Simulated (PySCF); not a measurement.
**C₃H₈BrGeN: a tour of settings**

Aim: see how C₃H₈BrGeN (`C=CC[NH][GeH2][Br]`) answers to the choice of functional, basis, grid and SCF options, and what happens with inputs that are wrong on purpose.

Computed with PySCF 2.14.0, with density-fitted response routines of our own, on a single molecule, in the gas phase or a continuum. Atoms are numbered from 0 throughout.

## 1. The molecule as given

14 atoms, charge 0, multiplicity 1; geometry from: GFN2-xTB.

Bonds of the start (Å): C0–C1 1.32, C1–C2 1.50, C2–N3 1.45, N3–Ge4 1.81, Ge4–Br5 2.27, C0–H6 1.08, C0–H7 1.08, C1–H8 1.08, C2–H9 1.10, C2–H10 1.10, N3–H11 1.01, Ge4–H12 1.51, Ge4–H13 1.52.

## 2. Excited states and response: B97-D/def2-SVPD

What the job is given:

```
{"job": {"kind": "uv", "xc": "B97-D", "basis": "def2-SVPD", "nstates": 6, "ntriplets": 5, "tda": false, "scf": {"conv": 1e-15, "max_cycle": 67}}, "charge": 0, "multiplicity": 1}
C      1.737816    -0.869209    -0.428626
C      1.607226     0.258846     0.242475
C      0.364650     0.736895     0.936484
N     -0.798276    -0.124879     0.847786
Ge    -1.916483    -0.175754    -0.572843
Br    -2.635746     1.959255    -0.815347
H      0.926706    -1.574617    -0.537273
H      2.664236    -1.147411    -0.899930
H      2.441646     0.940779     0.337704
H      0.598761     0.897229     1.997354
H      0.091147     1.715749     0.522931
H     -0.621536    -1.016371     1.288919
H     -3.079354    -1.039610    -0.158601
H     -1.381472    -0.561376    -1.943125
```

Level: TDDFT B97-D/def2-SVPD, vertical, gas phase, core orbitals frozen in the response.

Run with:

```bash
$ OMP_NUM_THREADS=1 python probes_run.py task.json out
```

This one command runs all jobs of the session in turn.

Log:

```text
final grid: 113704 points
cycle   1  E = -4826.5002775091  dE = -1.180e+00  |g| = 6.198e-01  |ddm| = 6.252e+00
cycle   2  E = -4826.2825531939  dE =  2.177e-01  |g| = 1.148e+00  |ddm| = 3.020e+00
cycle   3  E = -4826.5833135120  dE = -3.008e-01  |g| = 1.908e-01  |ddm| = 2.094e+00
cycle   4  E = -4826.5922247466  dE = -8.911e-03  |g| = 5.580e-02  |ddm| = 4.021e-01
cycle   5  E = -4826.5928407830  dE = -6.160e-04  |g| = 2.046e-02  |ddm| = 1.487e-01
cycle   6  E = -4826.5929285501  dE = -8.777e-05  |g| = 1.131e-02  |ddm| = 4.403e-02
cycle   7  E = -4826.5929632111  dE = -3.466e-05  |g| = 2.426e-03  |ddm| = 1.955e-02
cycle   8  E = -4826.5929649076  dE = -1.697e-06  |g| = 5.706e-04  |ddm| = 4.482e-03
cycle   9  E = -4826.5929649813  dE = -7.370e-08  |g| = 1.635e-04  |ddm| = 1.379e-03
cycle  10  E = -4826.5929649877  dE = -6.354e-09  |g| = 2.795e-05  |ddm| = 2.999e-04
[... 3 cycles left out ...]
cycle  14  E = -4826.5929649879  dE =  0.000e+00  |g| = 2.722e-07  |ddm| = 2.995e-06
cycle  15  E = -4826.5929649879  dE =  1.728e-11  |g| = 2.145e-07  |ddm| = 7.160e-07
cycle  16  E = -4826.5929649879  dE =  3.638e-12  |g| = 8.461e-08  |ddm| = 3.794e-07
cycle  17  E = -4826.5929649879  dE = -6.366e-12  |g| = 1.699e-08  |ddm| = 1.577e-07
cycle  18  E = -4826.5929649879  dE = -9.095e-12  |g| = 1.162e-08  |ddm| = 2.105e-08
cycle  19  E = -4826.5929649879  dE =  3.638e-12  |g| = 1.072e-08  |ddm| = 1.304e-08
cycle  20  E = -4826.5929649880  dE = -3.092e-11  |g| = 1.312e-08  |ddm| = 1.742e-08
cycle  21  E = -4826.5929649879  dE =  1.910e-11  |g| = 1.106e-08  |ddm| = 1.492e-08
cycle  22  E = -4826.5929649879  dE =  1.273e-11  |g| = 8.144e-09  |ddm| = 8.699e-09
cycle  23  E = -4826.5929649879  dE =  0.000e+00  |g| = 9.053e-09  |ddm| = 1.837e-08
converged SCF energy = -4826.5929649879

Static polarisability (au): isotropic 97.274, principal 82.922 97.426 111.475

Singlet excitations
state   eV       nm        f      main configurations
  1   4.8029    258.1   0.00981   H->L 0.99
  2   5.1102    242.6   0.00298   H->L+1 0.99
  3   5.4925    225.7   0.00034   H-1->L 0.96
  4   5.6072    221.1   0.00582   H->L+2 0.73, H->L+3 0.27
  5   5.8219    213.0   0.03516   H->L+3 0.70, H->L+2 0.24
  6   5.9575    208.1   0.01646   H-2->L 0.91

Triplet excitations (Tamm-Dancoff, eV): 4.6256 4.7032 5.0249 5.3264 5.4795
```

It took 2 min on 1 thread of Intel Xeon Platinum 8259CL at 2.50GHz, shared host; peak memory 0.71 GiB.

Despite a needlessly tight threshold, the SCF converged in 23 cycles.

Frontier orbitals and where they lie:

| orbital | eV | atoms |
| --- | --- | --- |
| HOMO−3 | -7.03 | Br5 83 %, Ge4 8 % |
| HOMO−2 | -6.86 | Br5 80 %, Ge4 10 % |
| HOMO−1 | -6.53 | C0 37 %, C1 34 %, C2 8 % |
| HOMO | -5.79 | N3 58 %, Ge4 9 %, C2 9 % |
| LUMO | -1.06 | Br5 34 %, Ge4 30 %, H13 10 % |
| LUMO+1 | -0.73 | C0 33 %, C1 32 %, H6 6 % |
| LUMO+2 | -0.29 | Ge4 24 %, N3 14 %, H11 12 % |

With each of the 6 states as a Gaussian band of 0.4 eV half-width at 1/e, the curve within the window shown has maxima at 253 nm (ε 490), 212 nm (ε 2,200) L/(mol cm). Beyond the last state computed it falls off for lack of states. The curve at chosen wavelengths:

```csv
nm,ε (L/mol/cm)
198,832
202,1367
206,1868
210,2168
213,2205
217,2017
221,1656
225,1252
229,905
233,662
236,551
240,478
244,463
248,474
252,485
256,481
259,464
263,424
267,369
271,306
275,242
279,183
282,145
286,103
290,70
294,47
```

Leading natural transition orbitals of singlet state 5: the hole lies on N3 61 %; H11, H13 about 7 % each; C1 7 %; the particle on H12, H13 about 26 % each; Ge4 14 %; Br5 11 %.

Leading natural transition orbitals of singlet state 1: the hole lies on N3 62 %; H11, H13 about 7 % each; C1 6 %; the particle on Br5 29 %; Ge4 23 %; H12, H13 about 14 % each.

Ground-state properties from the same run:

| property | computed |
| --- | --- |
| dipole moment (D) | 2.33 |
| polarisability (Å³) | 14.41 |
| HOMO–LUMO gap (eV) | 4.74 |
| −ε(HOMO) (eV) | 5.79 |

Orbitals, density, ELF and potential are computed afterwards from the orbital file.

Frontier orbitals at B97-D/def2-SVPD, with the share of their density that lies nearest to each atom:

| orbital | energy (eV) | lies on |
| --- | --- | --- |
| HOMO | -5.79 | N3 61 %; H11, H13 about 7 % each |
| LUMO | -1.06 | Br5 30 %; Ge4 24 %; H12, H13 about 14 % each |

ELF in a plane through or near 4 of the atoms.

Ten even steps from '0' (0.00) to '9' (1.00):
```
0000000000000000000000000000
0000000000000000000000000000
0000000000000000000000000000
0000000000000000000111000000
0000000000001351001344320000
0000000100015884001566542000
0000016751027995001577654100
0000038996454682001467654100
0000017994488432222455432000
0000002564356223321133210000
0000000168762014226613100000
0000002453562013226613200000
0000169982387202542134200000
0000189996899402787432100000
0000079984689301787410000000
0000026730245000465100000000
0000000000000000011000000000
0000000000000000000000000000
0000000000000000000000000000
0000000000000000000000000000
```
The map spans 11.2 Å across and 8.9 Å up, centred on the molecule. Atoms in the plane (x, y in Å): C0 (-1.7, -1.0), C1 (-1.6, 0.3), Ge4 (2.0, -0.5), H7 (-2.6, -1.5).

On the surface of density 0.002 e/bohr³ the electrostatic potential runs from -0.79 V near N3 to 1.61 V near H11.

## 3. Nuclear shieldings: CAM-B3LYP/aug-cc-pVDZ

Same as in step 2 but for these lines:

```diff
@@ -1,2 +1,2 @@
-{"job": {"kind": "uv", "xc": "B97-D", "basis": "def2-SVPD", "nstates": 6, "ntriplets": 5, "tda": false, "scf": {"conv": 1e-15, "max_cycle": 67}}, "charge": 0, "multiplicity": 1}
+{"job": {"kind": "nmr", "xc": "CAM-B3LYP", "basis": "aug-cc-pVDZ", "pop": true, "scf": {"guess": "atom"}}, "charge": 0, "multiplicity": 1}
 C      1.737816    -0.869209    -0.428626
```

Method: GIAO CAM-B3LYP/aug-cc-pVDZ NMR shielding, non-relativistic, gas phase.

Log:

```text
final grid: 113704 points
cycle   1  E = -4824.8304477316  dE =  1.856e+00  |g| = 1.167e+00  |ddm| = 1.348e+01
cycle   2  E = -4824.6746851633  dE =  1.558e-01  |g| = 1.400e+00  |ddm| = 6.794e+00
cycle   3  E = -4825.1587432667  dE = -4.841e-01  |g| = 1.850e-01  |ddm| = 3.217e+00
cycle   4  E = -4825.1660666732  dE = -7.323e-03  |g| = 6.273e-02  |ddm| = 5.727e-01
cycle   5  E = -4825.1670887426  dE = -1.022e-03  |g| = 7.292e-03  |ddm| = 2.316e-01
cycle   6  E = -4825.1671078137  dE = -1.907e-05  |g| = 2.082e-03  |ddm| = 3.132e-02
cycle   7  E = -4825.1671096098  dE = -1.796e-06  |g| = 6.693e-04  |ddm| = 8.833e-03
cycle   8  E = -4825.1671098163  dE = -2.065e-07  |g| = 2.881e-04  |ddm| = 3.108e-03
cycle   9  E = -4825.1671098517  dE = -3.543e-08  |g| = 1.161e-04  |ddm| = 1.170e-03
cycle  10  E = -4825.1671098563  dE = -4.572e-09  |g| = 3.613e-05  |ddm| = 3.655e-04
cycle  11  E = -4825.1671098568  dE = -4.575e-10  |g| = 1.128e-05  |ddm| = 1.217e-04
converged SCF energy = -4825.1671098568

GIAO shielding tensors (ppm)
atom      isotropic    diamagn.    paramagn.     s11        s22        s33       span
  0 C       86.966     220.989    -134.023    -19.157     90.238    189.817    208.974
  1 C       54.656     176.067    -121.412    -60.609     61.114    163.462    224.070
  2 C      151.400     223.800     -72.400    134.001    147.310    172.890     38.889
  3 N      237.287     272.514     -35.228    209.883    223.435    278.542     68.658
  4 Ge    1543.523    2761.300   -1217.777   1415.308   1549.851   1665.409    250.101
  5 Br    2770.193    3120.936    -350.743   2480.058   2863.169   2967.352    487.295
  6 H       26.377      37.058     -10.681     22.592     25.230     31.309      8.717
  7 H       26.449      37.296     -10.847     24.274     25.709     29.365      5.091
  8 H       25.355      34.889      -9.534     23.885     24.610     27.571      3.686
  9 H       28.105      25.590       2.515     22.161     27.154     35.000     12.839
 10 H       27.869      28.385      -0.516     21.511     30.445     31.652     10.141
 11 H       31.275      33.401      -2.126     23.202     28.011     42.611     19.409
 12 H       26.151      24.473       1.678     18.818     21.056     38.579     19.761
 13 H       25.487      26.025      -0.538     17.659     21.477     37.326     19.666
```

Run time: 91 s. Hardware: 1 thread of Intel Xeon Platinum 8259CL at 2.50GHz, shared host; peak memory 1.2 GiB.

Shifts follow as δ = σ(reference) − σ, with reference shieldings (ppm) from runs at the same level and on the same kind of geometry: ¹H TMS 31.95, ¹³C TMS 196.7, ¹⁵N NH3 271.7. The references are single molecules in the gas phase, so shifts against H2O, NH3, PH3, H3PO4 or CFCl3 are not on the usual liquid scales and can be off by tens of ppm. Atoms listed in one row are averaged.

| atoms | environment | σ (ppm) | δ (ppm) |
| --- | --- | --- | --- |
| C1 | alkene CH | 54.7 | 142.0 |
| C0 | terminal =CH2 carbon | 87.0 | 109.7 |
| C2 | allylic sp3 CH2 bonded to N | 151.4 | 45.3 |
| H8 | hydrogen on an alkene CH | 25.36 | 6.60 |
| H12, H13 | hydrogen on a germanium bonded to Br, N | 25.82 | 6.13 |
| H6 | hydrogen on a terminal =CH2 carbon | 26.38 | 5.57 |
| H7 | hydrogen on a terminal =CH2 carbon | 26.45 | 5.50 |
| H9, H10 | hydrogen on an allylic sp3 CH2 bonded to N | 27.99 | 3.96 |
| H11 | hydrogen on a nitrogen bonded to C, Ge | 31.27 | 0.68 |
| N3 | nitrogen bonded to C, Ge, H | 237.3 | 34.4 |
| Ge4 | germanium bonded to Br, N, 2 H | 1544 | – |
| Br5 | bromine bonded to Ge | 2770 | – |

The run also stored atomic charges by several schemes (e):

| atoms | IAO | Hirshfeld | ESP fit |
| --- | --- | --- | --- |
| C0 | -0.34 | -0.12 | -0.59 |
| C1 | -0.14 | -0.05 | 0.10 |
| C2 | -0.14 | -0.03 | -0.06 |
| N3 | -0.64 | -0.26 | -0.58 |
| Ge4 | 0.76 | 0.39 | 0.19 |
| Br5 | -0.28 | -0.14 | -0.15 |

Mulliken charges and Mayer bond orders break down with diffuse functions, so they are left out here.

With diffuse functions Mulliken charges and Mayer bond orders lose their meaning; the other schemes are steadier.

(Continued in part 2 of 2.)
